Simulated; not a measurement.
# Si: from a guess to a relaxed structure

The task: take a trial cell of Si to zero force and stress, then test the end with a random kick.

Program: an electronic-structure code. Level of theory: DFT PBE, scalar-relativistic, plane waves, PAW. These are calculated values, not measurements.

## (1) The starting structure

It takes space group Immm (No. 71, orthorhombic). Conventional cell: a = 3.961 Å, b = 4.501 Å, c = 5.341 Å, α = 90.00°, β = 90.00°, γ = 90.00°. Around Si (site symmetry mm2) lie 2 Si at 2.54 to 2.80 Å.

Structure file:

```
CELL_PARAMETERS angstrom
-1.98061 2.25073 2.67056
1.98061 -2.25073 2.67056
1.98061 2.25073 -2.67056
ATOMIC_POSITIONS crystal
Si 0.76217 0.26217 0.50000
Si 0.23783 0.73783 0.50000
```

A structure generator made this guess: random cell by space group and Wyckoff sites (Immm, No. 71). Lengths come from tabulated atomic sizes and are only a guess.

## (2) A first look at the guess

input.yaml

```yaml
crystal:
  lattice:
    - [-1.98061497, 2.25073476, 2.67056331]
    - [1.98061497, -2.25073476, 2.67056331]
    - [1.98061497, 2.25073476, -2.67056331]
  atoms:
    - { symbol: Si, position: [0.762173, 0.262173, 0.5] }
    - { symbol: Si, position: [0.237827, 0.737827, 0.5] }
basis:
  ecutwfc: 420
kpoints:
  mp_grid: { grid: [6, 6, 6] }
hamiltonian:
  xc: pbe
scf:
  occupations: { method: gaussian, width: 0.1 }
  lower_state_search: "off"
output:
  forces: true
  stress: true
  eigenvalues: true
```

On the command line:

```console
> dft run input.yaml --threads 1 --pin off --max-ram 2560MiB --backend cpu --events-out ev --progress --plain --runs-dir out
```

Standard output, cut to the lines that bear on the results:

```text
Warning: RAYON_NUM_THREADS=1 ignored (pool sized by the plan → 1); use --threads N
[...]
Pseudopotentials: kind: paw
Pseudopotential: Si, paw, valence charge 4, recommended cutoff 420 eV (normal), Si.paw
Functional definition: PBE
[...]
Crystal: 2 atoms, lattice volume = 47.620 Å³
Basis set: ecut = 420 eV, 949 PW (Γ), exchange–correlation on 54×54×54 points (8 copies of the dense FFT grid, shifted against one another)
Bands: 8, of which v1, the nominal top of the filled ones, is band 4 counted from 1 (3 counted from 0)
Symmetry: 8 space group operations
Space group: Immm (ITA 71), of the structure as read, at distance tolerance 3.6e-5 Å
k-points: 46 of 216
[...]
SCF converged after 6 iterations
Free energy (F): -1269.770057 eV
[...]
E sigma→0 (E₀):  -1269.767042 eV
Entropy (-TS):   -0.006030 eV (-3.015 meV/atom)
Fermi energy:    4.647243 eV
[...]
--- Forces (eV/Å), atoms counted from 1 ---
  atom   1  Si     0.00000000    -0.00000000    -0.46088398
  atom   2  Si    -0.00000000     0.00000000     0.46088398
[...]
--- Stress (GPa, compression-positive) ---
      -13.506098      -0.000000       0.000000
       -0.000000     -16.802881      -0.000000
        0.000000      -0.000000     -13.808570
  P = ⅓ Tr σ = -14.7058 GPa (-147.058 kbar)
--- Band table (eV; the first three rows and the last of 46) ---
  k-point 0: bands = ["-5.8847", "3.7749", "3.8855", "4.8993", "6.2712", "8.5317", "8.7108", "9.7976"]
[...]
```

Run time: 2.6 s. Hardware: 1 thread of Intel Xeon at 2.50GHz (Skylake/Cascade Lake), shared host; peak memory 0.31 GiB.

Read-out: pressure -14.7 GPa, largest force 0.46 eV/Å, gap on this mesh none (metal). A guess like this is first relaxed loosely on the coarse mesh.

## (3) A loose first relaxation

Changes to input.yaml since step 2:

```diff
@@ -21 +21,6 @@
   eigenvalues: true
+relax:
+  adjacent_minimum: "off"
+  f_tol: 0.04
+  max_steps: 70
+  cell: { stress_tol: 0.4 }
```

On the command line:

```console
> dft run input.yaml --threads 1 --pin off --max-ram 2560MiB --backend cpu --events-out ev --progress --plain --runs-dir out
```

Standard output:

```text
Warning: RAYON_NUM_THREADS=1 ignored (pool sized by the plan → 1); use --threads N
Engine: dft, x86_64-unknown-linux-gnu
[... 3 set-up lines as earlier in the session ...]
  parameter kappa = 0.804
  parameter beta = 0.06672455060314922
  exchange = pbe_x(kappa = kappa, mu = beta*pi^2/3)
  correlation = pbe_c(beta = beta)
Crystal: 2 atoms, lattice volume = 47.620 Å³
Basis set: ecut = 420 eV, 949 PW (Γ), exchange–correlation on 54×54×54 points (8 copies of the dense FFT grid, shifted against one another)
Bands: 8, of which v1, the nominal top of the filled ones, is band 4 counted from 1 (3 counted from 0)
[... 2 set-up lines as earlier in the session ...]
k-points: 46 of 216
Non-local potential: Si, projectors of the file, l = 0: 2, l = 1: 2, l = 2: 2
PAW form: soft (Blöchl's): semilocal exchange-correlation on the pseudo side does not see the compensation charge
PAW one-centre angular grid: Si, 110 points (default); XC on 64 Gauss nodes
Initial density: superposition of atomic densities (neutral atoms: chi_scale 0, normalization atom), corrected by the library's trained network
Initial wavefunctions: pseudopotential atomic-orbital guess
Functional: x = pbe(κ = 0.804, μ = 0.2195149727645171), c = pbe(β = 0.06672455060314922)
SCF iter   1: F=—  HF=-1269.770359 eV  |F-HF|=—  |Δ(HF+E_count)|=         —  Δρ=1.99e-3  dr2=2.47e-3  ethr=1.77e-3  ⟨swp⟩=5.7  Hψ=3028  notcnv=0
preconditioner: auto → none  [metal: Δε(μ)=0.081 eV  Ē_g=7.775 eV  σ=0.100 eV  W_gap=0.43  n_scr=8 (ndim 8)  ℏωp=15.2 eV  f_vac=0.000  D(μ)=1.18/eV (n_scr^D=12)  sad-step TF]
SCF iter   2: F=—  HF=-1269.770122 eV  |F-HF|=—  |Δ(HF+E_count)|=   2.37e-4  Δρ=1.03e-3  dr2=6.62e-4  ethr=3.09e-5  ⟨swp⟩=1.5  Hψ=770  notcnv=0
SCF iter   3: F=—  HF=-1269.770054 eV  |F-HF|=—  |Δ(HF+E_count)|=   6.83e-5  Δρ=1.39e-4  dr2=1.37e-5  ethr=8.28e-6  ⟨swp⟩=2.2  Hψ=545  notcnv=0
SCF iter   4: F=—  HF=-1269.770057 eV  |F-HF|=—  |Δ(HF+E_count)|=   3.19e-6  Δρ=2.65e-5  dr2=3.12e-7  ethr=1.72e-7  ⟨swp⟩=2.2  Hψ=536  notcnv=0
iter 5 did not close the SCF: its close was put off for the readings that it lacked (scf_convergence_deferred on its scf_iter line)
SCF iter   5: F=-1269.770057 eV  HF=-1269.770057 eV  |F-HF|=1.17e-8  |Δ(HF+E_count)|=   8.81e-8  Δρ=7.22e-6  dr2=2.86e-8  ethr=3.90e-9  ⟨swp⟩=2.2  Hψ=540  notcnv=0
SCF iter   6: F=-1269.770057 eV  HF=-1269.770057 eV  |F-HF|=2.67e-9  |Δ(HF+E_count)|=   6.63e-9  Δρ=2.78e-6  dr2=4.86e-9  ethr=3.58e-10  ⟨swp⟩=2.7  Hψ=1346  notcnv=0
SCF 1 converged in 6 iterations: F = -1269.770057 eV  dr2 = 4.86e-9
relax step   1: F+E_penalty+E_count = -1269.77005721 eV  Δ(F+E_penalty+E_count) = +0.000e0 eV  max|allowed force component| = 4.609e-1 eV/Å  Δτ_max = 0.0000 Å  P = -14.706 GPa  Ω = 47.620 Å³  (6 SCF iters, dr2 threshold 1.00e-7 eV, accepted)
Crystal: 2 atoms, lattice volume = 41.980 Å³
Basis set: ecut = 420 eV, 825 PW (Γ), exchange–correlation on 54×54×54 points (8 copies of the dense FFT grid, shifted against one another)
Initial density: handed on by an earlier stage of this run
Initial wavefunctions: those handed on with the density
iter 1 solved again at ethr=4.65e-5 eV; its pass at ethr=3.10e-3 eV (dr2=3.72e-3 eV) is discarded
SCF iter   1: F=—  HF=-1270.309604 eV  |F-HF|=—  |Δ(HF+E_count)|=         —  Δρ=3.33e-3  dr2=3.83e-3  ethr=4.65e-5  ⟨swp⟩=1.0  Hψ=3609  notcnv=0
preconditioner: auto → none  [metal: Δε(μ)=0.029 eV  Ē_g=8.389 eV  σ=0.100 eV  W_gap=0.16  n_scr=8 (ndim 8)  ℏωp=16.2 eV  f_vac=0.000  D(μ)=1.12/eV (n_scr^D=8)]
SCF iter   2: F=—  HF=-1270.309519 eV  |F-HF|=—  |Δ(HF+E_count)|=   8.49e-5  Δρ=1.62e-3  dr2=8.35e-4  ethr=4.65e-5  ⟨swp⟩=1.0  Hψ=368  notcnv=0
SCF iter   3: F=—  HF=-1270.309641 eV  |F-HF|=—  |Δ(HF+E_count)|=   1.22e-4  Δρ=1.46e-4  dr2=8.99e-6  ethr=1.04e-5  ⟨swp⟩=1.8  Hψ=476  notcnv=0
SCF iter   4: F=—  HF=-1270.309654 eV  |F-HF|=—  |Δ(HF+E_count)|=   1.38e-5  Δρ=2.96e-5  dr2=4.32e-7  ethr=1.12e-7  ⟨swp⟩=2.3  Hψ=550  notcnv=0
SCF iter   5: F=-1270.309654 eV  HF=-1270.309654 eV  |F-HF|=4.93e-9  |Δ(HF+E_count)|=   2.65e-9  Δρ=4.90e-6  dr2=6.29e-9  ethr=2.50e-9  ⟨swp⟩=5.2  Hψ=1922  notcnv=0
SCF 2 converged in 5 iterations: F = -1270.309654 eV  dr2 = 6.29e-9
relax step   2: F+E_penalty+E_count = -1270.30965444 eV  Δ(F+E_penalty+E_count) = -5.396e-1 eV  max|allowed force component| = 2.526e-1 eV/Å  Δτ_max = 0.0404 Å  P = -13.502 GPa  Ω = 41.980 Å³  energy of the carried Pulay correction = +5.299e-4 eV  (5 SCF iters, dr2 threshold 2.00e-7 eV, accepted)
Crystal: 2 atoms, lattice volume = 36.796 Å³
Basis set: ecut = 420 eV, 705 PW (Γ), exchange–correlation on 54×54×54 points (8 copies of the dense FFT grid, shifted against one another)
iter 1 solved again at ethr=4.62e-5 eV; its pass at ethr=3.10e-3 eV (dr2=3.70e-3 eV) is discarded
SCF iter   1: F=—  HF=-1270.701658 eV  |F-HF|=—  |Δ(HF+E_count)|=         —  Δρ=3.47e-3  dr2=3.83e-3  ethr=4.62e-5  ⟨swp⟩=1.0  Hψ=3559  notcnv=0
preconditioner: auto → none  [insulator: Δε(μ)=0.158 eV  Ē_g=9.108 eV  σ=0.100 eV  W_gap=0.61  n_scr=4 (ndim 8)  ℏωp=17.3 eV  f_vac=0.000  D(μ)=0.70/eV (n_scr^D=0)  ε∞_Penn≈4.6]
SCF iter   2: F=—  HF=-1270.701231 eV  |F-HF|=—  |Δ(HF+E_count)|=   4.28e-4  Δρ=1.68e-3  dr2=8.11e-4  ethr=4.62e-5  ⟨swp⟩=1.0  Hψ=369  notcnv=0
SCF iter   3: F=—  HF=-1270.701262 eV  |F-HF|=—  |Δ(HF+E_count)|=   3.10e-5  Δρ=1.86e-4  dr2=1.32e-5  ethr=1.01e-5  ⟨swp⟩=2.0  Hψ=522  notcnv=0
SCF iter   4: F=—  HF=-1270.701266 eV  |F-HF|=—  |Δ(HF+E_count)|=   3.87e-6  Δρ=3.45e-5  dr2=3.14e-7  ethr=1.65e-7  ⟨swp⟩=2.2  Hψ=549  notcnv=0
SCF iter   5: F=-1270.701266 eV  HF=-1270.701266 eV  |F-HF|=5.38e-9  |Δ(HF+E_count)|=   1.46e-7  Δρ=5.49e-6  dr2=5.94e-9  ethr=2.50e-9  ⟨swp⟩=5.1  Hψ=1848  notcnv=0
SCF 3 converged in 5 iterations: F = -1270.701266 eV  dr2 = 5.94e-9
relax step   3: F+E_penalty+E_count = -1270.70126597 eV  Δ(F+E_penalty+E_count) = -3.916e-1 eV  max|allowed force component| = 3.533e-2 eV/Å  Δτ_max = 0.0220 Å  P = -8.697 GPa  Ω = 36.796 Å³  energy of the carried Pulay correction = +1.080e-3 eV  (5 SCF iters, dr2 threshold 2.00e-7 eV, accepted)
[... from here on, the SCF cycles and remarks between the steps are left out ...]
relax step   4: F+E_penalty+E_count = -1270.85653961 eV  Δ(F+E_penalty+E_count) = -1.553e-1 eV  max|allowed force component| = 2.987e-2 eV/Å  Δτ_max = 0.0002 Å  P = -1.974 GPa  Ω = 33.083 Å³  energy of the carried Pulay correction = +1.517e-3 eV  (5 SCF iters, dr2 threshold 2.00e-7 eV, accepted)
relax step   5: F+E_penalty+E_count = -1270.87552833 eV  Δ(F+E_penalty+E_count) = -1.899e-2 eV  max|allowed force component| = 2.722e-3 eV/Å  Δτ_max = 0.0022 Å  P = -0.898 GPa  Ω = 32.370 Å³  energy of the carried Pulay correction = +1.606e-3 eV  (5 SCF iters, dr2 threshold 2.00e-7 eV, accepted)
relax step   6: F+E_penalty+E_count = -1270.92360428 eV  Δ(F+E_penalty+E_count) = -4.808e-2 eV  max|allowed force component| = 7.020e-3 eV/Å  Δτ_max = 0.0006 Å  P = -0.040 GPa  Ω = 31.488 Å³  energy of the carried Pulay correction = +1.718e-3 eV  (5 SCF iters, dr2 threshold 2.00e-7 eV, accepted)
relax step   7: F+E_penalty+E_count = -1270.95082192 eV  Δ(F+E_penalty+E_count) = -2.722e-2 eV  max|allowed force component| = 8.021e-3 eV/Å  Δτ_max = 0.0007 Å  P = -0.072 GPa  Ω = 30.786 Å³  energy of the carried Pulay correction = +1.808e-3 eV  (5 SCF iters, dr2 threshold 2.00e-7 eV, accepted)
relax step   8: F+E_penalty+E_count = -1270.95527090 eV  Δ(F+E_penalty+E_count) = -4.449e-3 eV  max|allowed force component| = 2.967e-2 eV/Å  Δτ_max = 0.0007 Å  P = -0.926 GPa  Ω = 31.418 Å³  energy of the carried Pulay correction = +1.727e-3 eV  (5 SCF iters, dr2 threshold 2.00e-7 eV, accepted)
relax step   9: F+E_penalty+E_count = -1270.96305933 eV  Δ(F+E_penalty+E_count) = -7.788e-3 eV  max|allowed force component| = 9.258e-4 eV/Å  Δτ_max = 0.0023 Å  P = -0.048 GPa  Ω = 31.078 Å³  energy of the carried Pulay correction = +1.770e-3 eV  (5 SCF iters, dr2 threshold 2.00e-7 eV, accepted)
relax step  10: F+E_penalty+E_count = -1270.96349825 eV  Δ(F+E_penalty+E_count) = -4.389e-4 eV  max|allowed force component| = 1.050e-4 eV/Å  Δτ_max = 0.0001 Å  P = +0.366 GPa  Ω = 30.898 Å³  energy of the carried Pulay correction = +1.794e-3 eV  (4 SCF iters, dr2 threshold 2.00e-7 eV, accepted)
relax step  11: F+E_penalty+E_count = -1270.96423664 eV  Δ(F+E_penalty+E_count) = -7.384e-4 eV  max|allowed force component| = 3.013e-5 eV/Å  Δτ_max = 0.0000 Å  P = -0.058 GPa  Ω = 31.053 Å³  energy of the carried Pulay correction = +1.774e-3 eV  (3 SCF iters, dr2 threshold 2.00e-7 eV, accepted)
Basis set: ecut = 420 eV, 587 PW (Γ), exchange–correlation on 48×48×48 points (8 copies of the dense FFT grid, shifted against one another)
Initial wavefunctions: pseudopotential atomic-orbital guess (no wavefunctions were taken with the density)
iter 1 solved again at ethr=1.06e-8 eV; its pass at ethr=3.10e-3 eV (dr2=8.49e-7 eV) is discarded
SCF iter   1: F=—  HF=-1270.963906 eV  |F-HF|=—  |Δ(HF+E_count)|=         —  Δρ=4.97e-5  dr2=8.19e-8  ethr=1.06e-8  ⟨swp⟩=3.0  Hψ=4064  notcnv=0
preconditioner: auto → none  [insulator: Δε(μ)=0.130 eV  Ē_g=9.989 eV  σ=0.100 eV  W_gap=0.58  n_scr=4 (ndim 8)  ℏωp=18.8 eV  f_vac=0.000  D(μ)=0.56/eV (n_scr^D=0)  ε∞_Penn≈4.6]
SCF iter   2: F=—  HF=-1270.963912 eV  |F-HF|=—  |Δ(HF+E_count)|=   5.86e-6  Δρ=2.52e-5  dr2=2.14e-8  ethr=1.02e-9  ⟨swp⟩=2.0  Hψ=550  notcnv=0
SCF iter   3: F=-1270.963912 eV  HF=-1270.963912 eV  |F-HF|=3.18e-12  |Δ(HF+E_count)|=   2.00e-7  Δρ=6.55e-7  dr2=7.39e-11  ethr=1.60e-11  ⟨swp⟩=2.7  Hψ=1382  notcnv=0
SCF 12 converged in 3 iterations: F = -1270.963912 eV  dr2 = 7.39e-11
relax step  12: F+E_penalty+E_count = -1270.96391222 eV  Δ(F+E_penalty+E_count) = +3.244e-4 eV  max|allowed force component| = 3.440e-5 eV/Å  Δτ_max = 0.0000 Å  P = -0.079 GPa  Ω = 31.053 Å³  stress off target by 1.31e-1 GPa  SCF on the basis re-selected at this cell (its energy is not comparable with the rows above)  (3 SCF iters)
basis re-selected at this cell: Δ(F+E_penalty+E_count) = +3.244e-4 eV, ΔP = -0.021 GPa vs the last step (what re-selecting the basis moved, of the pressure what is left beyond the Pulay correction that the steps carried, after the strain that the cell walked since its last selection, with what the two solves' SCF thresholds leave and, on support functions, any second-order correction that the steps lacked; it is no measure of the basis error at this ecutwfc). The dense FFT grid was sized anew with the basis: this SCF ran on 24×24×24 points, the steps before it on 27×27×27, so part of this shift can come from that change (see relax.cell in the input reference). This SCF's stress stands 1.31e-1 GPa from its target on what of the cell is left free (relax.cell.stress_tol is 4.00e-1 GPa) and its largest allowed force component is 3.44e-5 eV/Å (relax.f_tol is 4.00e-2 eV/Å): within both
SCF converged after 3 iterations
Free energy (F): -1270.963912 eV
Harris-Foulkes:  -1270.963912 eV  (|F-HF|=3.18e-12)
Internal energy: -1270.961131 eV  (E = F + TS)
E sigma→0 (E₀):  -1270.962521 eV
Entropy (-TS):   -0.002781 eV (-1.391 meV/atom)
Fermi energy:    9.204956 eV
--- Per-component energies (eV) ---
  E_band       = 32.140203
  E_kinetic    = 81.312716
  E_local      = -6.552631  (includes V_loc(G=0)·N_el)
  E_nonlocal   = 51.029330
  E_hartree    = 2.706262
  E_xc         = -111.371505
  E_vxc        = -94.840591  (∫ρ·V_xc dr)
  E_paw        = -1024.760074  (= ΣΔE_a)
  E_vpaw       = -4.221144  (= ΣTr[D̂ρ^β])
  E_aug_tail   = 0.000014  (compensation charges beyond the density's cutoff)
  E_ewald      = -263.325241
  E_smearing   = -0.002781  (= −TS)
  E_closure    = 0.000000  (closes the sum)
  Σ components = -1270.963912   (vs F -1270.963912, Δ=0.00e0)
--- Forces (eV/Å), atoms counted from 1 ---
  atom   1  Si     0.00000000     0.00000000     0.00003440
  atom   2  Si     0.00000000    -0.00000000    -0.00003440
  max |Σ_I F_I| component: 6.78e-21 eV/Å
--- Stress (GPa, compression-positive) ---
       -0.128158       0.000000       0.000000
        0.000000      -0.131311      -0.000000
        0.000000      -0.000000       0.022832
  P = ⅓ Tr σ = -0.0789 GPa (-0.789 kbar)
--- Band table (eV; the first three rows and the last of 46) ---
  k-point 0: bands = ["-4.1877", "7.6927", "8.6848", "10.0635", "12.0692", "13.9905", "17.0347", "17.2018"]
  k-point 1: bands = ["-3.5225", "6.6309", "7.7600", "11.3764", "11.8938", "12.3263", "13.2708", "16.1619"]
  k-point 2: bands = ["-1.5607", "6.0283", "6.4230", "6.8863", "8.4572", "11.7745", "16.3032", "16.4525"]
  k-point 45: bands = ["0.7763", "2.6179", "3.8059", "3.8611", "10.2894", "12.9765", "20.8565", "21.2037"]
--- Relaxed structure (11 steps of the walk, 11 accepted, 1 SCFs on fresh bases) ---
  F+E_penalty+E_count = -1270.96391222 eV   max|allowed force component| = 3.440e-5 eV/Å   (the final SCF, on the basis selected at the relaxed cell)
  cell:  # Å, volume = 31.0527 Å³
    - [-1.504170655247554, 2.090152010638694, 2.469245015261593]
    - [1.504170655247554, -2.090152010638694, 2.469245015261593]
    - [1.504170655247554, 2.090152010638694, -2.469245015261593]
  atoms:
    - { symbol: Si, position: [0.749999378779455, 0.2499993787794552, 0.49999999999999983] }
    - { symbol: Si, position: [0.2500006212205447, 0.7500006212205448, 0.49999999999999994] }
```

It took 31 s on 1 thread of Intel Xeon at 2.50GHz (Skylake/Cascade Lake), shared host; peak memory 0.33 GiB.

Step by step:

| step | E - E(step 1) (eV/cell) | largest force component (eV/Å) | pressure (GPa) | volume (Å³) |
| --- | --- | --- | --- | --- |
| 1 | 0.0000 | 0.4609 | -14.71 | 47.62 |
| 2 | -0.5396 | 0.2526 | -13.50 | 41.98 |
| 3 | -0.9312 | 0.0353 | -8.70 | 36.80 |
| 4 | -1.0865 | 0.0299 | -1.97 | 33.08 |
| 5 | -1.1055 | 0.0027 | -0.90 | 32.37 |
| 6 | -1.1535 | 0.0070 | -0.04 | 31.49 |
| 7 | -1.1808 | 0.0080 | -0.07 | 30.79 |
| 8 | -1.1852 | 0.0297 | -0.93 | 31.42 |
| 9 | -1.1930 | 0.0009 | -0.05 | 31.08 |
| 10 | -1.1934 | 0.0001 | 0.37 | 30.90 |
| 11 | -1.1942 | 0.0000 | -0.06 | 31.05 |
| 12 | -1.1939 | 0.0000 | -0.08 | 31.05 |

Step 1 is the start. Step 12 repeats the geometry before it on a plane-wave basis chosen anew for that cell, so its energy need not be comparable with the rows above.

Lengths and angles in the start's conventional setting:

|  | before | after | change |
| --- | --- | --- | --- |
| a (Å) | 3.961 | 3.008 | -24.1 % |
| b (Å) | 4.501 | 4.180 | -7.1 % |
| c (Å) | 5.341 | 4.938 | -7.5 % |
| volume (Å³/atom) | 23.81 | 15.53 | -34.8 % |
| shortest distance (Å) | 2.541 | 2.469 | -2.8 % |
| space group (0.01 Å) | Immm | Cmmm | changed |

(Continued in part 2 of 4.)
